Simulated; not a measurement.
**ThGe (Fm-3m): relaxation of the ions from a Python script**

Where do the atoms of ThGe (Fm-3m) settle in the given cell? The task is a relaxation of the ions, for ThGe (Fm-3m).

All numbers are computed with an electronic-structure code through its Python package. Level of theory: DFT r2SCAN, plane waves, PAW.

### 1 The system

Symmetry: Fm-3m, No. 225, cubic system. Conventional cell: a = 6.046 Å, b = 6.046 Å, c = 6.046 Å, α = 90.00°, β = 90.00°, γ = 90.00°. Around Th (site symmetry m-3m) lie 6 Ge at 3.02 Å. Ge (site symmetry m-3m) is surrounded by 6 Th at 3.02 Å.

No structure file is read: the coordinates are typed or built in the script.

### 2 The script

relax.py

```python
'''Relax the ions of ThGe at fixed cell.'''

import dft as az
from ase import Atoms
from ase.neighborlist import neighbor_list
import matplotlib.pyplot as plt
import numpy as np
from pymatgen.core import Lattice, Structure
from pymatgen.io.ase import AseAtomsAdaptor


def main() -> None:
    pmg_structure = Structure(
        Lattice([[0.0, 3.023, 3.023], [3.023, 0.0, 3.023], [3.023, 3.023, 0.0]]),
        ['Th', 'Ge'],
        [
            [0.5, 0.5, 0.5],
            [0.0, 0.0, 0.0],
        ],
    )
    system = az.Crystal.from_ase(AseAtomsAdaptor.get_atoms(pmg_structure))

    calc = (
        system.calculation()
        .mixing('broyden', beta=0.7)
        .functional('r2scan')
        .occupations('Fermi-Dirac', width=0.05)
        .kpoints(5, 5, 5, center='gamma')
        .basis(630)
        .scf(algorithm='density_mixing', self_checks='high')
        .accuracy('medium')
        .relax(density_extrapolation='none', random_displacement=True, displacement_amplitude=0.05, displacement_seed=823)
        .density()
    )
    steps = []


    def collect(event):
        if event['event'] == 'relax_step':
            steps.append(event['data'])


    done = calc.session().plan().execute(on_event=collect)
    r = done.report
    print('step   energy (eV)     max comp. (eV/A)  SCF')
    for s in steps:
        print(f'{s["step"]:4d} {s["lagrangian_ev"]:15.5f} {s["allowed_force_max_ev_ang"]:12.4f} {s["n_scf"]:5d}')

    first, last = steps[0], steps[-1]
    symbols = [site.symbol for site in done.lattice.sites]
    print(f'energy gained {first["lagrangian_ev"] - last["lagrangian_ev"]:.4f} eV in {len(steps) - 1} steps')

    final = Atoms(symbols, positions=last['positions_ang'], cell=done.lattice.cell_ang, pbc=True)
    i, j, d = neighbor_list('ijd', final, 4.5)
    print('neighbours within 1.2 times the shortest distance of each atom (A)')
    for atom in range(len(final)):
        near = [m for m in np.argsort(d) if i[m] == atom]
        shell = [m for m in near if d[m] < 1.2 * d[near[0]]]
        print(f'{symbols[atom]}{atom} ({len(shell)}):', ', '.join(f'{symbols[j[m]]} {d[m]:.3f}' for m in shell))

    print('atom   start x y z (A)              end x y z (A)')
    for symbol, a, b in zip(symbols, first['positions_ang'], last['positions_ang']):
        print(f'{symbol:3s}', ' '.join(f'{v:8.4f}' for v in a), '  ', ' '.join(f'{v:8.4f}' for v in b))

    moved = np.linalg.norm(np.array(last['positions_ang']) - np.array(first['positions_ang']), axis=1)
    print('displacement by atom (A):', ' '.join(f'{s}:{d:.3f}' for s, d in zip(symbols, moved)))

    print('%-22s %14.5f eV' % ('F = E - TS', r['free_energy_ev']))
    print('%-22s %14.5f eV' % ('E', r['internal_energy_ev']))
    print('%-22s %14.5f eV' % ('Harris-Foulkes', r['harris_foulkes_ev']))
    print('%-22s %14.5f eV' % ('Fermi level', r['fermi_energy_ev']))

    print(len(r['kpoints_frac']), 'irreducible k-points (fractions, weight)')
    for k, weight in list(zip(r['kpoints_frac'], r['kweights']))[:8]:
        print('  {:8.4f} {:8.4f} {:8.4f}'.format(*k), f'{weight:10.6f}')

    field = sum(channel.density_e_per_ang3 for channel in done.density().channels[:2])
    fig, ax = plt.subplots(figsize=(4, 3.4))
    shown = ax.imshow(np.log10(np.clip(field[:, :, 0].T, 1e-3, None)), origin='lower', extent=(0, 1, 0, 1))
    fig.colorbar(shown, label='log10 density (e/A^3)')
    ax.set(xlabel='fraction of grid vector 1', ylabel='fraction of grid vector 2')
    fig.savefig('density_plane.png', dpi=100)
    print(f'plane through the origin: {field[:, :, 0].min():.4f} to {field[:, :, 0].max():.4f} e/A^3')


if __name__ == '__main__':
    main()
```

### 3 The input behind the calls

The engine receives this input:

```yaml
crystal:
  lattice:
    - [0.0, 3.023, 3.023]
    - [3.023, 0.0, 3.023]
    - [3.023, 3.023, 0.0]
  atoms:
    - { symbol: Th, position: [0.5, 0.5, 0.5] }
    - { symbol: Ge, position: [0.0, 0.0, 0.0] }
accuracy: medium
basis:
  ecutwfc: 630.0
kpoints:
  mp_grid:
    grid: [5, 5, 5]
    shift: [0.0, 0.0, 0.0]
hamiltonian:
  xc: r2scan
scf:
  algorithm: density_mixing
  self_checks: high
  mixing:
    algorithm: broyden
    beta: 0.7
  occupations:
    method: fermi_dirac
    width: 0.05
relax:
  density_extrapolation: none
  random_displacement:
    amplitude: 0.05
    seed: 823
output:
  write_density: true
```

### 4 Running it

The run is started by

```
$ python relax.py
```

Output:

```text
step   energy (eV)     max comp. (eV/A)  SCF
   1    -17549.22815       0.2647     7
   2    -17549.23774       0.0848     8
   3    -17549.23899       0.0012     8
   4    -17549.23899       0.0012     2
energy gained 0.0108 eV in 3 steps
neighbours within 1.2 times the shortest distance of each atom (A)
Th0 (6): Ge 3.023, Ge 3.023, Ge 3.023, Ge 3.023, Ge 3.023, Ge 3.023
Ge1 (6): Th 3.023, Th 3.023, Th 3.023, Th 3.023, Th 3.023, Th 3.023
atom   start x y z (A)              end x y z (A)
Th    3.0681   3.0021   3.0172      3.0515   3.0348   3.0102
Ge    0.0122   0.0443  -0.0198      0.0287   0.0115  -0.0128
displacement by atom (A): Th:0.037 Ge:0.037
F = E - TS               -17549.23899 eV
E                        -17549.22779 eV
Harris-Foulkes           -17549.23899 eV
Fermi level                  12.17641 eV
63 irreducible k-points (fractions, weight)
    0.0000   0.0000   0.0000   0.008000
    0.0000   0.0000   0.2000   0.016000
    0.0000   0.0000   0.4000   0.016000
    0.0000   0.2000   0.0000   0.016000
    0.0000   0.2000   0.2000   0.016000
    0.0000   0.2000   0.4000   0.016000
    0.0000   0.2000  -0.4000   0.016000
    0.0000   0.2000  -0.2000   0.016000
plane through the origin: 0.0741 to 56.2042 e/A^3
```

It took 98 s on 1 thread of Arm Neoverse V1, shared host; peak memory 0.74 GiB.

Lines on the test bed's own set-up are left out of the output.

### 5 What the engine kept of the run

From the engine's report, whether the script printed it or not:

```
                                                                  item         value
                                                     SCF cycles in all            27
                                                       k-points solved            63
                                                           plane waves          1989
                                                                 bands            17
                                                     valence electrons            26
                                                      free energy (eV)  -17549.23899
                                                      Fermi level (eV)        12.176
lowest empty less highest filled level on the mesh, by band count (eV)        -0.110
```

### 6 Path of the relaxation

Relaxation path:

```csv
step,E - E(step 1) (eV/cell),largest force component (eV/Å)
1,0.0000,0.2647
2,-0.0096,0.0848
3,-0.0108,0.0012
4,-0.0108,0.0012
```

Step 1 is the start.

### 7 What came out

| quantity | value |
| --- | --- |
| free energy | -17549.2390 eV (-8774.6195 eV/atom) |
| moves of the relaxation | 2 |
| energy gained | 5.4 meV/atom |
| last largest force component | 0.0012 eV/Å |

After 2 moves the largest shift is 0.037 Å. The script had first distorted the structure, so the gain undoes that, in part or whole. Within 0.02 Å the atoms end in space group Fm-3m, from P1 at the start. Notes:
- The mesh is modest for a metal, so energies can be off by several to tens of meV an atom and pressures by half a GPa or more; differences at equal mesh fare better.
- An absolute Fermi energy rests on an arbitrary zero of the periodic potential and has no direct meaning.
- Energies along a relaxation are free energies. A last row that repeats the one before re-solves the same geometry more tightly.
- The first row is the displaced cell, and groups found at tight tolerances show what the force threshold leaves of the kick.
- Spin-orbit coupling, which matters for elements this heavy, is left out.
- Densities and potentials on the grid are those of the valence electrons, and inside the cores they hang on the potentials used.
